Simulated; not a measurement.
A first try at an atomisation energy of GeH4OSSi, SMILES [OH][GeH]1[SiH2][S]1, using the program through its Python package.

`tae_geh4ossi.py`:
```python
from collections import Counter

import dft as az
from ase import Atoms

config = {
    "basis_set": "6-31G*",
    "method": "mp2",
}


def energy(molecule, charge=0, unpaired=0):
    calc = (
        molecule.calculation()
        .basis(gaussian=config["basis_set"])
        .correlation(config["method"])
        .hubbard("O", "p", u_eff=4.0)
    )
    if charge:
        calc = calc.charge(charge)
    if unpaired:
        calc = calc.spin("collinear", total=unpaired)
    return calc.run(threads=1).report["free_energy_ev"]

atoms = Atoms(["O", "Ge", "Si", "S", "H", "H", "H", "H"], positions=[
    (-0.0192, 1.7417, -1.0447),
    (-0.4179, 0.6746, 0.3024),
    (0.8244, -1.2274, 0.2802),
    (-1.0666, -1.2947, -0.4652),
    (-0.9465, 1.9315, -1.5002),
    (-1.2336, 1.2002, 1.5162),
    (1.9082, -1.2505, -0.7568),
    (1.0434, -1.8325, 1.6123),
])
mol = az.Crystal.molecule_from_ase(atoms)

unpaired = {"O": 2, "Ge": 2, "Si": 2, "S": 2, "H": 1}
counts = Counter(site.symbol for site in mol.cartesian_sites)
atom_energy = {s: energy(az.Crystal.molecule().atom(s, (0, 0, 0)), 0, unpaired[s]) for s in counts}
whole = energy(mol, 0, 0)
for s, e in atom_energy.items():
    print(f"{s:2s} x{counts[s]}  {e:14.5f} eV")
print(f"GeH4OSSi: {whole:.5f} eV")
split = sum(counts[s] * e for s, e in atom_energy.items()) - whole
print(f"atomisation energy (no zero-point term): {23.060548 * split:.1f} kcal/mol, {split / sum(counts.values()):.3f} eV an atom")
```

```console
$ python tae_geh4ossi.py
Traceback (most recent call last):
  File "tae_geh4ossi.py", line 39, in <module>
    atom_energy = {s: energy(az.Crystal.molecule().atom(s, (0, 0, 0)), 0, unpaired[s]) for s in counts}
                      ~~~~~~^^^^^^^^^^^^^^^^^^^^^^^^^^^^^^^^^^^^^^^^^^^^^^^^^^^^^^^^^^
  File "tae_geh4ossi.py", line 23, in energy
    return calc.run(threads=1).report["free_energy_ev"]
           ~~~~~~~~^^^^^^^^^^^
  ...
dft.RefusalError: invalid value for `basis.gaussian`: such a run doesn't read hamiltonian.hubbard; remove what it names
$ echo $?
1
```
(Library frames cut from the traceback.)

Find the fault and give the corrected script.

The fault: a Hubbard U isn't read in a Gaussian basis. The correction:

`tae_geh4ossi.py`
```python
from collections import Counter

import dft as az
from ase import Atoms

config = {
    "basis_set": "6-31G*",
    "method": "mp2",
}


def energy(molecule, charge=0, unpaired=0):
    calc = (
        molecule.calculation()
        .basis(gaussian=config["basis_set"])
        .correlation(config["method"])
    )
    if charge:
        calc = calc.charge(charge)
    if unpaired:
        calc = calc.spin("collinear", total=unpaired)
    return calc.run(threads=1).report["free_energy_ev"]

atoms = Atoms(["O", "Ge", "Si", "S", "H", "H", "H", "H"], positions=[
    (-0.0192, 1.7417, -1.0447),
    (-0.4179, 0.6746, 0.3024),
    (0.8244, -1.2274, 0.2802),
    (-1.0666, -1.2947, -0.4652),
    (-0.9465, 1.9315, -1.5002),
    (-1.2336, 1.2002, 1.5162),
    (1.9082, -1.2505, -0.7568),
    (1.0434, -1.8325, 1.6123),
])
mol = az.Crystal.molecule_from_ase(atoms)

unpaired = {"O": 2, "Ge": 2, "Si": 2, "S": 2, "H": 1}
counts = Counter(site.symbol for site in mol.cartesian_sites)
atom_energy = {s: energy(az.Crystal.molecule().atom(s, (0, 0, 0)), 0, unpaired[s]) for s in counts}
whole = energy(mol, 0, 0)
for s, e in atom_energy.items():
    print(f"{s:2s} x{counts[s]}  {e:14.5f} eV")
print(f"GeH4OSSi: {whole:.5f} eV")
split = sum(counts[s] * e for s, e in atom_energy.items()) - whole
print(f"atomisation energy (no zero-point term): {23.060548 * split:.1f} kcal/mol, {split / sum(counts.values()):.3f} eV an atom")
```

After the fix:

Running `python tae_geh4ossi.py` prints:
```text
O  x1     -2037.58957 eV
Ge x1    -56470.45030 eV
Si x1     -7860.60838 eV
S  x1    -10817.97849 eV
H  x4       -13.55761 eV
GeH4OSSi: -77262.55465 eV
atomisation energy (no zero-point term): 500.4 kcal/mol, 2.712 eV an atom
```

Notes:
- Total energies depend on the basis set; only differences at equal settings carry meaning.
- The geometry is a force-field or estimated start, not a minimum of this method, and the basis set is short of its limit. All parts are taken at fixed geometry, without zero-point energy.
- In double-zeta sets correlated atomisation energies come out some 10 to 15 % low.
- Timing: 3.3 s on 1 thread of Arm Neoverse V1, on a shared host, peak memory 0.26 GiB.
